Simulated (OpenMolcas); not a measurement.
# Ir³⁺ with 4 ligands (fluoride): CASSCF and CASPT2 levels and susceptibility, part 2 of 2

Aim: the ligand-field states of Ir³⁺ in this surrounding, its lowest levels with spin-orbit coupling and its magnetic susceptibility.

OpenMolcas 26.06; ANO-RCC-VDZP, DKH2, active space 6 electrons in 5 orbitals (5d), orbitals: per spin and parity. Surroundings: 4 ligands (fluoride) in tetrahedron coordination (Td) at 1.91 Å. A charge of +0.25 e stands 3.2 Å behind each ligand. Ligand basis ANO-RCC-VDZP. The steps go on from the part before.

### 7 CASPT2: IPEA 0.25, imaginary shift 0.1 (28 orbitals frozen, the lowest in energy)

Input file a.inp:

```
>>> COPY JOB001 $Project.JobIph
&CASPT2
Multistate=5 1 2 3 4 5
NoMult
Frozen=28
IPEA=0.25
Imaginary=0.1
MaxIter=60
WThr=0.0 0.3 0.05
PrWF=0.5
NoMix
>>> COPY JOB002 $Project.JobIph
&CASPT2
Multistate=45 1 2 3 4 5 6 7 8 9 10 11 12 13 14 15 16 17 18 19 20 21 22
23 24 25 26 27 28 29 30 31 32 33 34 35 36 37 38 39 40 41 42 43 44 45
NoMult
Frozen=28
IPEA=0.25
Imaginary=0.1
MaxIter=60
WThr=0.0 0.3 0.05
PrWF=0.5
NoMix
>>> COPY JOB003 $Project.JobIph
&CASPT2
Multistate=50 1 2 3 4 5 6 7 8 9 10 11 12 13 14 15 16 17 18 19 20 21 22
23 24 25 26 27 28 29 30 31 32 33 34 35 36 37 38 39 40 41 42 43 44 45 46
47 48 49 50
NoMult
Frozen=28
IPEA=0.25
Imaginary=0.1
MaxIter=60
WThr=0.0 0.3 0.05
PrWF=0.5
NoMix
```

The program printed:

```text
Orbital specifications:
      -----------------------

      Symmetry species                           1
                                                 a
      Frozen orbitals                           28
      Inactive orbitals                         26
      Active orbitals                            5
      Secondary orbitals                        56
      Deleted orbitals                           0
      Number of basis functions                115
Type of calculation                        SS-CASPT2
      Fock operator                              state-specific
      IPEA shift                                 0.25
      Real shift                                 0.00
      Imaginary shift                            0.10
      The input orbitals will be transformed to quasi-canonical
Reference energy:      -18209.1050430170
      E2 (Non-variational):      -1.2504858811
      Shift correction:          -0.0010693447
      E2 (Variational):          -1.2515552259
      Total energy:          -18210.3565982429
      Residual norm:              0.0000005013
      Reference weight:           0.75594
      Contributions to the CASPT2 correlation energy
      Active & Virtual Only:         -0.0655592330
      One Inactive Excited:          -0.2354948040
      Two Inactive Excited:          -0.9494318441
Reference energy:      -18209.1050430170
      E2 (Non-variational):      -1.2504838276
      Shift correction:          -0.0010692282
      E2 (Variational):          -1.2515530558
      Total energy:          -18210.3565960729
      Residual norm:              0.0000005010
      Reference weight:           0.75594
      Contributions to the CASPT2 correlation energy
      Active & Virtual Only:         -0.0655570797
      One Inactive Excited:          -0.2354949095
      Two Inactive Excited:          -0.9494318384
::    CASPT2 Root  1     Total energy: -18210.35659824
::    CASPT2 Root  2     Total energy: -18210.35659607
::    CASPT2 Root  3     Total energy: -18210.30407496
::    CASPT2 Root  4     Total energy: -18210.30416261
::    CASPT2 Root  5     Total energy: -18210.30403506
Orbital specifications:
      -----------------------

      Symmetry species                           1
                                                 a
      Frozen orbitals                           28
      Inactive orbitals                         26
      Active orbitals                            5
      Secondary orbitals                        56
      Deleted orbitals                           0
      Number of basis functions                115
Type of calculation                        SS-CASPT2
      Fock operator                              state-specific
      IPEA shift                                 0.25
      Real shift                                 0.00
      Imaginary shift                            0.10
      The input orbitals will be transformed to quasi-canonical
Reference energy:      -18209.0811922794
      E2 (Non-variational):      -1.2666304726
      Shift correction:          -0.0010998727
      E2 (Variational):          -1.2677303453
      Total energy:          -18210.3489226247
      Residual norm:              0.0000001860
      Reference weight:           0.75274
      Contributions to the CASPT2 correlation energy
      Active & Virtual Only:         -0.0679827674
      One Inactive Excited:          -0.2426283919
      Two Inactive Excited:          -0.9560193134
Reference energy:      -18209.0811922793
      E2 (Non-variational):      -1.2666302729
      Shift correction:          -0.0010998233
      E2 (Variational):          -1.2677300963
      Total energy:          -18210.3489223756
      Residual norm:              0.0000001866
      Reference weight:           0.75274
      Contributions to the CASPT2 correlation energy
      Active & Virtual Only:         -0.0679723541
      One Inactive Excited:          -0.2426204310
      Two Inactive Excited:          -0.9560374878
::    CASPT2 Root  1     Total energy: -18210.34892262
::    CASPT2 Root  2     Total energy: -18210.34892238
::    CASPT2 Root  3     Total energy: -18210.34914779
::    CASPT2 Root  4     Total energy: -18210.30926944
::    CASPT2 Root  5     Total energy: -18210.30892010
::    CASPT2 Root  6     Total energy: -18210.30851594
::    CASPT2 Root  7     Total energy: -18210.30513389
::    CASPT2 Root  8     Total energy: -18210.30513306
::    CASPT2 Root  9     Total energy: -18210.30603715
::    CASPT2 Root 10     Total energy: -18210.30637006
::    CASPT2 Root 11     Total energy: -18210.30679719
::    CASPT2 Root 12     Total energy: -18210.29435134
::    CASPT2 Root 13     Total energy: -18210.29237026
::    CASPT2 Root 14     Total energy: -18210.28364506
::    CASPT2 Root 15     Total energy: -18210.28316486
::    CASPT2 Root 16     Total energy: -18210.26668076
::    CASPT2 Root 17     Total energy: -18210.26662040
::    CASPT2 Root 18     Total energy: -18210.26713304
::    CASPT2 Root 19     Total energy: -18210.26062555
::    CASPT2 Root 20     Total energy: -18210.26040899
::    CASPT2 Root 21     Total energy: -18210.26036653
::    CASPT2 Root 22     Total energy: -18210.24510190
::    CASPT2 Root 23     Total energy: -18210.24516071
::    CASPT2 Root 24     Total energy: -18210.24447086
::    CASPT2 Root 25     Total energy: -18210.24889301
::    CASPT2 Root 26     Total energy: -18210.24876869
::    CASPT2 Root 27     Total energy: -18210.24846474
::    CASPT2 Root 28     Total energy: -18210.24924427
::    CASPT2 Root 29     Total energy: -18210.24933445
::    CASPT2 Root 30     Total energy: -18210.23152812
Orbital specifications:
      -----------------------

      Symmetry species                           1
                                                 a
      Frozen orbitals                           28
      Inactive orbitals                         26
      Active orbitals                            5
      Secondary orbitals                        56
      Deleted orbitals                           0
      Number of basis functions                115
Type of calculation                        SS-CASPT2
      Fock operator                              state-specific
      IPEA shift                                 0.25
      Real shift                                 0.00
      Imaginary shift                            0.10
      The input orbitals will be transformed to quasi-canonical
Reference energy:      -18209.0486805968
      E2 (Non-variational):      -1.2766944256
      Shift correction:          -0.0011530567
      E2 (Variational):          -1.2778474823
      Total energy:          -18210.3265280791
      Residual norm:              0.0000001423
      Reference weight:           0.74896
      Contributions to the CASPT2 correlation energy
      Active & Virtual Only:         -0.0680217298
      One Inactive Excited:          -0.2511640009
      Two Inactive Excited:          -0.9575086949
Reference energy:      -18209.0486805966
      E2 (Non-variational):      -1.2770196399
      Shift correction:          -0.0011578384
      E2 (Variational):          -1.2781774783
      Total energy:          -18210.3268580749
      Residual norm:              0.0000001416
      Reference weight:           0.74872
      Contributions to the CASPT2 correlation energy
      Active & Virtual Only:         -0.0680758385
      One Inactive Excited:          -0.2513483271
      Two Inactive Excited:          -0.9575954742
::    CASPT2 Root  1     Total energy: -18210.32652808
::    CASPT2 Root  2     Total energy: -18210.32685807
::    CASPT2 Root  3     Total energy: -18210.32334055
::    CASPT2 Root  4     Total energy: -18210.32304862
::    CASPT2 Root  5     Total energy: -18210.32315126
::    CASPT2 Root  6     Total energy: -18210.30249852
::    CASPT2 Root  7     Total energy: -18210.28792135
::    CASPT2 Root  8     Total energy: -18210.28778955
::    CASPT2 Root  9     Total energy: -18210.28790759
::    CASPT2 Root 10     Total energy: -18210.27940134
::    CASPT2 Root 11     Total energy: -18210.27968172
::    CASPT2 Root 12     Total energy: -18210.27955418
::    CASPT2 Root 13     Total energy: -18210.27965043
::    CASPT2 Root 14     Total energy: -18210.26706775
::    CASPT2 Root 15     Total energy: -18210.26793978
::    CASPT2 Root 16     Total energy: -18210.22972189
::    CASPT2 Root 17     Total energy: -18210.22966022
::    CASPT2 Root 18     Total energy: -18210.22961945
::    CASPT2 Root 19     Total energy: -18210.22912638
::    CASPT2 Root 20     Total energy: -18210.22960254
::    CASPT2 Root 21     Total energy: -18210.23641536
::    CASPT2 Root 22     Total energy: -18210.23531810
::    CASPT2 Root 23     Total energy: -18210.23491802
::    CASPT2 Root 24     Total energy: -18210.23090647
::    CASPT2 Root 25     Total energy: -18210.23191540
::    CASPT2 Root 26     Total energy: -18210.23181629
::    CASPT2 Root 27     Total energy: -18210.23154912
::    CASPT2 Root 28     Total energy: -18210.23068722
::    CASPT2 Root 29     Total energy: -18210.20749602
::    CASPT2 Root 30     Total energy: -18210.19709036
```

This run: 8.1 min of run time, 1 thread of Arm Neoverse V1, shared host.

SS-CASPT2: lowest energy less the reference's lowest, -1.2516 hartree; reference weights 0.727 to 0.756.

States without spin-orbit coupling:

```tsv
state	degeneracy	E (cm-1)
5E	2	0
3T1	3	1668
1E	2	6563
singlet	3	7334
triplet	3	10468
triplet	3	11017
3E	2	11295
5T2	3	11524
1A1	1	11873
3A1	1	13661
3A2	1	14096
singlet	3	15083
3E	2	16064
singlet	3	16893
1A2	1	16943
1E	2	19554
triplet	3	19706
3T2	3	21098
3E	2	23551
3T2	3	23679
3T1	3	24512
1T1	3	26567
1T2	3	27399
3T2	3	27451
```

With spin-orbit coupling:

```json
{"E (cm-1)": "0", "Degeneracy": "2", "Label": "E", "2S+1": "3"}
{"E (cm-1)": "51", "Degeneracy": "1", "Label": "A1", "2S+1": "5"}
{"E (cm-1)": "600", "Degeneracy": "3", "Label": "T1", "2S+1": "5"}
{"E (cm-1)": "800", "Degeneracy": "3", "Label": "T2", "2S+1": "3"}
{"E (cm-1)": "5450", "Degeneracy": "1", "Label": "A2", "2S+1": "5"}
{"E (cm-1)": "6180", "Degeneracy": "2", "Label": "E", "2S+1": "3"}
{"E (cm-1)": "6650", "Degeneracy": "3", "Label": "T2", "2S+1": "3"}
{"E (cm-1)": "7490", "Degeneracy": "3", "Label": "T2", "2S+1": "5"}
{"E (cm-1)": "9030", "Degeneracy": "2", "Label": "E", "2S+1": "3"}
{"E (cm-1)": "9330", "Degeneracy": "1", "Label": "A1", "2S+1": "3"}
{"E (cm-1)": "9460", "Degeneracy": "3", "Label": "T1", "2S+1": "3"}
{"E (cm-1)": "12420", "Degeneracy": "3", "Label": "T2", "2S+1": "5"}
{"E (cm-1)": "12610", "Degeneracy": "1", "Label": "A1", "2S+1": "3"}
{"E (cm-1)": "12990", "Degeneracy": "3", "Label": "T1", "2S+1": "5"}
{"E (cm-1)": "14150", "Degeneracy": "2", "Label": "E", "2S+1": "3"}
{"E (cm-1)": "14550", "Degeneracy": "3", "Label": "T1", "2S+1": "3"}
{"E (cm-1)": "15070", "Degeneracy": "3", "Label": "", "2S+1": "3"}
{"E (cm-1)": "15280", "Degeneracy": "1", "Label": "A2", "2S+1": "3"}
{"E (cm-1)": "15880", "Degeneracy": "3", "Label": "T1", "2S+1": "3"}
{"E (cm-1)": "15970", "Degeneracy": "2", "Label": "E", "2S+1": "3"}
{"E (cm-1)": "16770", "Degeneracy": "3", "Label": "T2", "2S+1": "3"}
{"E (cm-1)": "17350", "Degeneracy": "3", "Label": "", "2S+1": "3"}
{"E (cm-1)": "17530", "Degeneracy": "3", "Label": "T1", "2S+1": "3"}
{"E (cm-1)": "18150", "Degeneracy": "1", "Label": "A1", "2S+1": "3"}
```

Powder χT (cm³ K/mol): 0.01 at 2 K, 0.03 at 5 K, 0.05 at 10 K, 0.11 at 20 K, 0.29 at 50 K, 0.60 at 100 K, 0.91 at 150 K, 1.21 at 200 K, 1.47 at 250 K, 1.70 at 300 K.

A ligand-field fit to the states below 45000 cm-1 gives 10Dq = -11905 cm-1, B = 594 cm-1 and C = 1947 cm-1 (C/B = 3.28), with a deviation of 749 cm-1.

### 8 The methods side by side

A. CASSCF
B. SS-CASPT2, IPEA 0.25, imaginary shift 0.1 (28 orbitals frozen, the lowest in energy)

```tsv
method	ground state	first state of that spin (cm-1)	first gap with spin-orbit (cm-1)	χT at 300 K
A	5E	5T2 11530	335.6	2.48
B	5E	5T2 11520	50.8	1.70
```

### 9 Outcome

What follows sums up all 2 parts.

```
                                            quantity                                                                                 value
                                              method  SS-CASPT2, IPEA 0.25, imaginary shift 0.1 (28 orbitals frozen, the lowest in energy)
                              spin-free ground state                                                        5E, 2-fold in its orbital part
first state of the same spin within the active space                                                                     5T2 at 11500 cm⁻¹
                                        lowest level                                                        2-fold E, g = 0.00, 0.00, 0.00
                                          next level                                                                             50.8 cm⁻¹
                                         χT at 300 K                                                                        1.70 cm³ K/mol
                           effective moment at 300 K                                                                               3.68 μB
```

Cost by method:

```tsv
method	time of its own steps	time with the reference
A. CASSCF	66 s	66 s
B. SS-CASPT2, IPEA 0.25, imaginary shift 0.1 (28 orbitals frozen, the lowest in energy)	8.1 min	9.2 min
```

Times are of one thread on a shared host.

The spin-free ground state (5E) is 2-fold and keeps the highest spin of the shell. χT at 300 K is 1.70, against 3.01 cm³ K/mol for the spin alone, so spin-orbit coupling lowers it. An active space of the d shell alone favours high spin; real ions in strong fields can be low spin. A ligand-field fit to the states below 45000 cm-1 gives 10Dq = -11905 cm-1, B = 594 cm-1 and C = 1947 cm-1 (C/B = 3.28), with a deviation of 749 cm-1. CASPT2 does not keep the components of a term degenerate, and the means are used. An orbital doublet at a regular site is open to a Jahn-Teller distortion, which this geometry leaves out. The frozen orbitals are chosen by energy, so an outer shell of the metal can be frozen while a deeper shell elsewhere is correlated.
